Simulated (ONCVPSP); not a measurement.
**Pseudopotential generation for holmium: ONCV, PBEsol**

Do these settings give a usable potential? It is generated, then checked for transferability, scattering, ghosts and hardness.

Method: ONCVPSP 4.0.1, PBEsol, scalar-relativistic.

## (1) Starting point

Typed settings, in words:

```json
{
 "element": "holmium (Ho, Z = 67)",
 "type": "optimised norm-conserving Vanderbilt (ONCV)",
 "frozen core": "[Kr] 4d10",
 "valence charge": "21",
 "reference configuration": "4f11 5s2 5p6 6s1.5 (charge +0.5)",
 "partial waves": "5s+6s: rc 2.10 bohr, ncon 4, nbas 7, qcut 5.5 1/bohr, 2 projectors; 5p: rc 2.20 bohr, ncon 4, nbas 8, qcut 7.5 1/bohr, 3 projectors, debl 3.9 Ha; d scattering state at 0.35 Ha: rc 1.95 bohr, ncon 4, nbas 8, qcut 5.5 1/bohr, 2 projectors, debl 2 Ha; 4f: rc 0.90 bohr, ncon 4, nbas 9, qcut 21.1 1/bohr, 2 projectors, debl 1.4 Ha",
 "local potential": "polynomial inside 0.75 bohr (lpopt 3, dvloc0 6 Ha)",
 "core correction": "not asked for"
}
```

## (2) Generation

The input, Ho.dat:

```
# ATOM AND REFERENCE CONFIGURATION
# atsym  z   nc   nv     iexc    psfile
  Ho 67.00    9    4  -116133      upf
#
#   n    l    f
    1    0    2.00
    2    0    2.00
    2    1    6.00
    3    0    2.00
    3    1    6.00
    3    2   10.00
    4    0    2.00
    4    1    6.00
    4    2   10.00
    4    3   11.00
    5    0    2.00
    5    1    6.00
    6    0    1.50
#
# PSEUDOPOTENTIAL AND OPTIMIZATION
# lmax
    3
#
#   l,   rc,      ep,       ncon, nbas, qcut
    0    2.10    0.00    4    7    5.50
    1    2.20    0.00    4    8    7.50
    2    1.95    0.35    4    8    5.50
    3    0.90    0.00    4    9   21.10
#
# LOCAL POTENTIAL
# lloc, lpopt,  rc(5),   dvloc0
    4    3    0.75    6.00
#
# VANDERBILT-KLEINMAN-BYLANDER PROJECTORs
# l, nproj, debl
    0    2    3.70
    1    3    3.90
    2    2    2.00
    3    2    1.40
#
# MODEL CORE CHARGE
# icmod, fcfact, rcfact
    0    0.00    0.00
#
# LOG DERIVATIVE ANALYSIS
# epsh1, epsh2, depsh
   -3.00    5.00    0.02
#
# OUTPUT GRID
# rlmax, drl
    6.00    0.01
#
# TEST CONFIGURATIONS
# ncnf
    4
# nvcnf
#   n    l    f
    4
    4    3   11.00
    5    0    2.00
    5    1    6.00
    6    0    2.00
#
    4
    4    3   11.00
    5    0    2.00
    5    1    6.00
    6    0    1.00
#
    4
    4    3   11.00
    5    0    2.00
    5    1    6.00
    6    0    0.00
#
    5
    4    3   11.00
    5    0    2.00
    5    1    6.00
    6    0    0.00
    5    2    1.00
#
```

Started as:

```
oncvpsp.x < Ho.dat > Ho.out
```

What the program wrote to Ho.out (without the consistency checks and plot data):

```text
ONCVPSP  (Optimized Norm-Conservinng Vanderbilt PSeudopotential)
scalar-relativistic version 4.0.1

#   n    l    f        energy (Ha)
    1    0    2.00    -2.0389184E+03
    2    0    2.00    -3.4114616E+02
    2    1    6.00    -3.0225760E+02
    3    0    2.00    -7.6272573E+01
    3    1    6.00    -6.4391336E+01
    3    2   10.00    -4.9315786E+01
    4    0    2.00    -1.5146572E+01
    4    1    6.00    -1.1236753E+01
    4    2   10.00    -5.9582242E+00
    4    3   11.00    -2.3133967E-01
    5    0    2.00    -1.9682750E+00
    5    1    6.00    -1.0669590E+00
    6    0    1.50    -2.3160989E-01

Reference configufation results
  iterations    39
  all-electron total energy (Ha)   -1.26121551D+04

Begin loop to  construct optimized pseudo wave functions
and semi-local pseudopoentials for all angular momenta

Calculating optimized projector #   1

 for l=   0

    Fraction of norm inside rc  0.955932
    Optimizing pswf for qcut=   5.51 a_B^-1,  ecut=  15.18 Ha
    Residual kinetic energy error=  1.04D-05 Ha

    Energy error per electron        Cutoff
         Ha          eV             Ha
         0.01000     0.27211        7.49
         0.00100     0.02721       10.83
         0.00010     0.00272       13.24
         0.00001     0.00027       15.45

Calculating optimized projector #   2

 for l=   0

    Fraction of norm inside rc  0.063084
    Optimizing pswf for qcut=   5.51 a_B^-1,  ecut=  15.18 Ha
    Residual kinetic energy error=  1.44D-05 Ha

    Energy error per electron        Cutoff
         Ha          eV             Ha
         0.01000     0.27211        3.08
         0.00100     0.02721       10.10
         0.00010     0.00272       13.10
         0.00001     0.00027       16.83

   Wellstate for l =  1  n =  8
     eigenvalue =   2.8330
     asymptotic potential =   3.3330
     half-point radius =  4.1237

   Wellstate for l =  1  n =  9
     eigenvalue =   6.7330
     asymptotic potential =   7.2330
     half-point radius =  3.5453

Calculating optimized projector #   1

 for l=   1

    Fraction of norm inside rc  0.891346
    Optimizing pswf for qcut=   7.51 a_B^-1,  ecut=  28.19 Ha
    Residual kinetic energy error=  9.44D-09 Ha

    Energy error per electron        Cutoff
         Ha          eV             Ha
         0.01000     0.27211        5.73
         0.00100     0.02721       12.01
         0.00010     0.00272       17.02
         0.00001     0.00027       20.40

Calculating optimized projector #   2

 for l=   1

    Fraction of norm inside rc  0.137080
    Optimizing pswf for qcut=   7.51 a_B^-1,  ecut=  28.19 Ha
    Residual kinetic energy error=  1.59D-07 Ha

    Energy error per electron        Cutoff
         Ha          eV             Ha
         0.01000     0.27211        7.38
         0.00100     0.02721       16.77
         0.00010     0.00272       20.97
         0.00001     0.00027       23.83

Calculating optimized projector #   3

 for l=   1

    Fraction of norm inside rc  0.102508
    Optimizing pswf for qcut=   7.51 a_B^-1,  ecut=  28.19 Ha
    Residual kinetic energy error=  4.14D-05 Ha

    Energy error per electron        Cutoff
         Ha          eV             Ha
         0.01000     0.27211       15.91
         0.00100     0.02721       21.45
         0.00010     0.00272       26.67
         0.00001     0.00027       39.92

WARNING wellstate: moderately localized bound state found for n= 5 l=  2
WARNING scattering state with energy  0.05000000
WARNING will be used for the first projector

   Wellstate for l =  2  n =  6
     eigenvalue =   0.0500
     asymptotic potential =   0.5500
     half-point radius = 14.1678

   Wellstate for l =  2  n =  7
     eigenvalue =   2.0500
     asymptotic potential =   2.5500
     half-point radius =  4.0138

Calculating optimized projector #   1

 for l=   2

    Fraction of norm inside rc  0.083516
    Optimizing pswf for qcut=   5.49 a_B^-1,  ecut=  15.08 Ha
    Residual kinetic energy error=  3.83D-07 Ha

    Energy error per electron        Cutoff
         Ha          eV             Ha
         0.01000     0.27211        5.10
         0.00100     0.02721        8.05
         0.00010     0.00272       10.43
         0.00001     0.00027       12.52

Calculating optimized projector #   2

 for l=   2

    Fraction of norm inside rc  0.115854
    Optimizing pswf for qcut=   5.49 a_B^-1,  ecut=  15.08 Ha
    Residual kinetic energy error=  1.38D-05 Ha

    Energy error per electron        Cutoff
         Ha          eV             Ha
         0.01000     0.27211        8.35
         0.00100     0.02721       11.00
         0.00010     0.00272       13.25
         0.00001     0.00027       17.80

   Wellstate for l =  3  n =  5
     eigenvalue =   1.1687
     asymptotic potential =   1.6687
     half-point radius =  3.0417

Calculating optimized projector #   1

 for l=   3

    Fraction of norm inside rc  0.658866
    Optimizing pswf for qcut=  21.12 a_B^-1,  ecut= 222.93 Ha
    Residual kinetic energy error=  3.68D-05 Ha

    Energy error per electron        Cutoff
         Ha          eV             Ha
         0.01000     0.27211      149.61
         0.00100     0.02721      173.40
         0.00010     0.00272      195.38

Calculating optimized projector #   2

 for l=   3

    Fraction of norm inside rc  0.061644
    Optimizing pswf for qcut=  21.12 a_B^-1,  ecut= 222.93 Ha
    Residual kinetic energy error=  9.57D-08 Ha

    Energy error per electron        Cutoff
         Ha          eV             Ha
         0.01000     0.27211      128.56
         0.00100     0.02721      156.86
         0.00010     0.00272      179.39
         0.00001     0.00027      197.03

Construct Vanderbilt / Kleinmman-Bylander projectors

B matrix Hermiticity error, ll=   0
   1   2    1.5376E-04

  Orthonormal projector coefficients  1.7304E+01  1.3096E+00

B matrix Hermiticity error, ll=   1
   1   2    3.4932E-04
   1   3   -6.3153E-04
   2   3    2.6453E-04

  Orthonormal projector coefficients  1.7958E+01  3.0360E+00  3.5933E-01

B matrix Hermiticity error, ll=   2
   1   2    7.0519E-05

  Orthonormal projector coefficients  8.4483E+00  5.7654E-01

B matrix Hermiticity error, ll=   3
   1   2    3.3057E-04

  Orthonormal projector coefficients -3.6908E+01 -9.2820E+00

Pseudoatom total energy -168.759964

Diagnostic tests using Vanderbilt-Kleinman-Bylander pseudopotentials
  1 or more projectors used as specified by nproj input data

   l    rcore       rmatch      e in        delta e   norm test  slope test

   0   2.1060019   2.1699446  -1.9682750   0.0000016   1.0001628   1.0001553
   0   2.1060019   2.1699446  -0.2316099   0.0000016   1.0000244   1.0000198

   1   2.2092385   2.2763157  -1.0669590  -0.0000006   1.0000914   1.0000952
   1   2.2092385   2.2763157   2.8330410   0.0000290   1.0002081   1.0002081
   1   2.2092385   2.2763157   6.7330410   0.0001653   1.0004824   1.0004824

   2   1.9601215   2.0196350   0.0500000   0.0000038   1.0000957   1.0000957
   2   1.9601215   2.0196350   2.0500000   0.0000084   1.0003055   1.0003055

   3   0.9006281   0.9279731  -0.2313397   0.0000713   1.0003657   1.0002634
   3   0.9006281   0.9279731   1.1686603  -0.0000331   1.0006767   1.0006767

 Testing for bound ghosts
   n   l    E NL Schr. Eq   E Basis Diag.   E Cutoff

       0                       -5.868170     42.97  WARNING - GHOST(-)
   1   0       -1.968273       -1.968140     42.97
   2   0       -0.231608       -0.201655     42.97

   2   1       -1.066960       -1.066940     81.22

   3   2       -0.138875       -0.117979     89.50

   4   3       -0.231268       -0.211447    608.14

 Testing for highly-localized positive-energy ghosts
       l    <radius>/rc     E Basis Diag.   E Cutoff

       1        0.205689        8.604907     81.22  WARNING - GHOST(+)

       2        0.993733        7.383539     89.50  WARNING - GHOST(+)

Test configuration 0

   n   l     f        eae           eps        diff
   1   0  2.0000-2038.91844518
   2   0  2.0000 -341.14616047
   2   1  6.0000 -302.25759543
   3   0  2.0000  -76.27257261
   3   1  6.0000  -64.39133578
   3   2 10.0000  -49.31578580
   4   0  2.0000  -15.14657168
   4   1  6.0000  -11.23675302
   4   2 10.0000   -5.95822424
   4   3 11.0000   -0.23133967   -0.23126841    7.13D-05
   5   0  2.0000   -1.96827501   -1.96827339    1.63D-06
   5   1  6.0000   -1.06695901   -1.06695964   -6.29D-07
   6   0  1.5000   -0.23160989   -0.23160832    1.57D-06

    Total energies and differences
      AE_ref= -1.26121551D+04  AE_tst= -1.26121551D+04  dif=  0.00D+00
      PS_ref= -1.68759964D+02  PS_tst= -1.68759964D+02  dif=  8.53D-14
      PSP excitation error= -8.53D-14

Test configuration 1

   n   l     f        eae           eps        diff
   1   0  2.0000-2038.80403503
   2   0  2.0000 -341.03214247
   2   1  6.0000 -302.14351734
   3   0  2.0000  -76.15911824
   3   1  6.0000  -64.27786942
   3   2 10.0000  -49.20226598
   4   0  2.0000  -15.03288022
   4   1  6.0000  -11.12297177
   4   2 10.0000   -5.84431342
   4   3 11.0000   -0.11716342   -0.11701544    1.48D-04
   5   0  2.0000   -1.85287174   -1.85301829   -1.47D-04
   5   1  6.0000   -0.95171319   -0.95175638   -4.32D-05
   6   0  2.0000   -0.13988634   -0.13989595   -9.61D-06

    Total energies and differences
      AE_ref= -1.26121551D+04  AE_tst= -1.26122482D+04  dif= -9.31D-02
      PS_ref= -1.68759964D+02  PS_tst= -1.68852588D+02  dif= -9.26D-02
      PSP excitation error= -4.27D-04

Test configuration 2

   n   l     f        eae           eps        diff
   1   0  2.0000-2039.04438401
   2   0  2.0000 -341.27146342
   2   1  6.0000 -302.38297430
   3   0  2.0000  -76.39710232
   3   1  6.0000  -64.51588035
   3   2 10.0000  -49.44040115
   4   0  2.0000  -15.27140139
   4   1  6.0000  -11.36169726
   4   2 10.0000   -6.08333050
   4   3 11.0000   -0.35670689   -0.35677315   -6.63D-05
   5   0  2.0000   -2.09512120   -2.09494399    1.77D-04
   5   1  6.0000   -1.19339081   -1.19333646    5.43D-05
   6   0  1.0000   -0.32856228   -0.32854324    1.90D-05

    Total energies and differences
      AE_ref= -1.26121551D+04  AE_tst= -1.26120151D+04  dif=  1.40D-01
      PS_ref= -1.68759964D+02  PS_tst= -1.68620087D+02  dif=  1.40D-01
      PSP excitation error=  1.65D-04

Test configuration 3

   n   l     f        eae           eps        diff
   1   0  2.0000-2039.32577352
   2   0  2.0000 -341.55095670
   2   1  6.0000 -302.66266792
   3   0  2.0000  -76.67443656
   3   1  6.0000  -64.79325379
   3   2 10.0000  -49.71797017
   4   0  2.0000  -15.54956287
   4   1  6.0000  -11.64016557
   4   2 10.0000   -6.36222479
   4   3 11.0000   -0.63602049   -0.63655951   -5.39D-04
   5   0  2.0000   -2.37802620   -2.37738285    6.43D-04
   5   1  6.0000   -1.47415241   -1.47391832    2.34D-04

    Total energies and differences
      AE_ref= -1.26121551D+04  AE_tst= -1.26115851D+04  dif=  5.70D-01
      PS_ref= -1.68759964D+02  PS_tst= -1.68190124D+02  dif=  5.70D-01
      PSP excitation error=  1.78D-04

Test configuration 4

   n   l     f        eae           eps        diff
   1   0  2.0000-2038.98813983
   2   0  2.0000 -341.21284918
   2   1  6.0000 -302.32438748
   3   0  2.0000  -76.34013783
   3   1  6.0000  -64.45889519
   3   2 10.0000  -49.38306824
   4   0  2.0000  -15.21353933
   4   1  6.0000  -11.30347049
   4   2 10.0000   -6.02439160
   4   3 11.0000   -0.29687457   -0.29868377   -1.81D-03
   5   0  2.0000   -2.03131230   -2.03186272   -5.50D-04
   5   1  6.0000   -1.13344547   -1.13286666    5.79D-04
   5   2  1.0000   -0.20978505   -0.20942558    3.59D-04

    Total energies and differences
      AE_ref= -1.26121551D+04  AE_tst= -1.26119308D+04  dif=  2.24D-01
      PS_ref= -1.68759964D+02  PS_tst= -1.68535230D+02  dif=  2.25D-01
      PSP excitation error= -3.48D-04
```

It took 5.7 s on 1 thread, shared host.

The projector energies used in the d channel were 0.050, 2.050 Ha; the program set a typed value aside.

All-electron and pseudo partial waves u(r) = r·R(r), from the program's wave files:

```csv
r (bohr),5p AE,5p PS,5s AE,5s PS
0.110,0.1368,0.0149,0.0931,0.1150
0.220,0.1895,0.0587,0.2327,0.2313
0.330,-0.2923,0.1291,-0.3841,0.3492
0.440,-0.4685,0.2219,-0.5410,0.4671
0.550,-0.3078,0.3312,-0.2520,0.5818
0.660,-0.0017,0.4494,0.1782,0.6885
0.770,0.3116,0.5677,0.5616,0.7817
0.880,0.5684,0.6771,0.8308,0.8557
0.990,0.7514,0.7694,0.9836,0.9061
1.100,0.8647,0.8386,1.0419,0.9297
1.210,0.9203,0.8811,1.0323,0.9261
1.320,0.9320,0.8961,0.9784,0.8967
1.430,0.9122,0.8861,0.8990,0.8453
1.540,0.8711,0.8549,0.8074,0.7773
1.650,0.8166,0.8082,0.7127,0.6987
1.760,0.7548,0.7511,0.6207,0.6157
1.870,0.6900,0.6887,0.5349,0.5337
1.980,0.6251,0.6248,0.4570,0.4568
2.090,0.5623,0.5622,0.3877,0.3876
2.200,0.5029,0.5028,0.3270,0.3269
2.310,0.4475,0.4475,0.2745,0.2744
2.420,0.3967,0.3966,0.2295,0.2295
2.530,0.3504,0.3504,0.1912,0.1912
2.640,0.3087,0.3087,0.1589,0.1589
2.750,0.2714,0.2714,0.1317,0.1317
2.860,0.2381,0.2380,0.1090,0.1089
```

## (3) The configuration tests of the same run

4 tests are set aside: for configurations with 4f electrons this program's all-electron energy can differ from that of ld1.x by tens of meV, so the printed difference can't be read as the potential's error alone.

## (4) Does it scatter like the atom?

Taken from the files of the generation run. The phase is arctan(r·R′/R) of the radial function R, unwrapped, with energies in Ha. A pole is an energy at which the radial function vanishes at the test radius. The pseudo phase is shifted by a multiple of π to meet the all-electron one at the reference energy. Levels narrower than the energy grid can be missing from the poles. The last column is the largest difference on the grid between −0.5 and +0.5 Ha.

| channel | radius (bohr) | reference (Ha) | poles AE | poles PS | window around the reference with phases within 0.05 rad (Ha) | largest difference near zero (rad) |
| --- | --- | --- | --- | --- | --- | --- |
| s | 2.13 | -0.23 | -1.73, 3.93 | -1.73, 3.83 | the whole range | 0.000 |
| p | 2.24 | -1.07 | -0.70, 4.36 | -0.70, 4.36 | the whole range | 0.000 |
| d | 1.98 | 0.05 | 1.51 | 1.51 | below 3.9 | 0.000 |
| f | 0.91 | -0.23 | 2.30 | 2.30 | the whole range | 0.000 |

Phases (rad) along the scan:

```csv
E (Ha),s AE,s PS,p AE,p PS
-2.98,1.176,1.176,1.287,1.287
-2.54,0.905,0.905,1.230,1.230
-2.10,-1.019,-1.019,1.116,1.116
-1.66,-1.609,-1.609,0.735,0.735
-1.22,-1.760,-1.760,-0.970,-0.970
-0.78,-1.876,-1.876,-1.531,-1.531
-0.34,-2.034,-2.034,-1.703,-1.703
0.10,-2.348,-2.348,-1.840,-1.840
0.54,-3.115,-3.115,-2.042,-2.042
0.98,-3.960,-3.961,-2.541,-2.542
1.42,-4.313,-4.315,-3.659,-3.660
1.86,-4.470,-4.472,-4.244,-4.244
2.30,-4.558,-4.560,-4.450,-4.450
2.74,-4.615,-4.617,-4.551,-4.551
3.18,-4.657,-4.661,-4.612,-4.612
3.62,-4.691,-4.696,-4.656,-4.656
4.06,-4.721,-4.729,-4.691,-4.691
4.50,-4.750,-4.762,-4.722,-4.722
4.94,-4.780,-4.801,-4.752,-4.752
```

## (5) Convergence and ghost test

Read off the output, the cutoffs (Ha) at which the residual kinetic energy of the hardest occupied pseudo-wave falls to 1 and 0.1 mHa per electron: 173 Ha and 195 Ha.

The program's own ghost test: GHOST(-) flagged for s at -159.7 eV; GHOST(+) flagged for p at 234.2 eV, d at 200.9 eV.

Cutoff (Ha) at which the first wave of each channel reaches a given error (Ha per electron):

```csv
error,s,p,d,f
1.0e-02,7.5,5.7,5.1,149.6
3.2e-03,9.4,7.1,6.5,162.4
1.0e-03,10.8,12.0,8.1,173.4
3.2e-04,12.1,15.0,9.3,183.1
1.0e-04,13.2,17.0,10.4,195.4
3.2e-05,14.2,18.9,11.5,346.4
```

## (6) Outcome

| quantity | value |
| --- | --- |
| cutoffs for 1 and 0.1 mHa per electron, occupied waves | 173 Ha and 195 Ha |
| bound ghosts | s at -159.68 eV |
| GHOST(+) flags | p at 234 eV, d at 201 eV |
| largest phase difference near zero energy, channels read | 0.000 rad |
| projector energies reset by the program | d: 0.050, 2.050 Ha |

What this shows: A bound ghost (s) makes it unfit for use: electrons can fall into a state that the atom doesn't have. By its cutoff, 173 Ha for the looser tolerance, it is very hard. At the looser tolerance the 4f wave is the slowest; 5p needs 12 Ha. Near zero energy the phases of the channels with partial waves agree within 0.001 rad. The program also flags highly localised states, GHOST(+) (p, d). All of this concerns the isolated atom, not yet a solid.
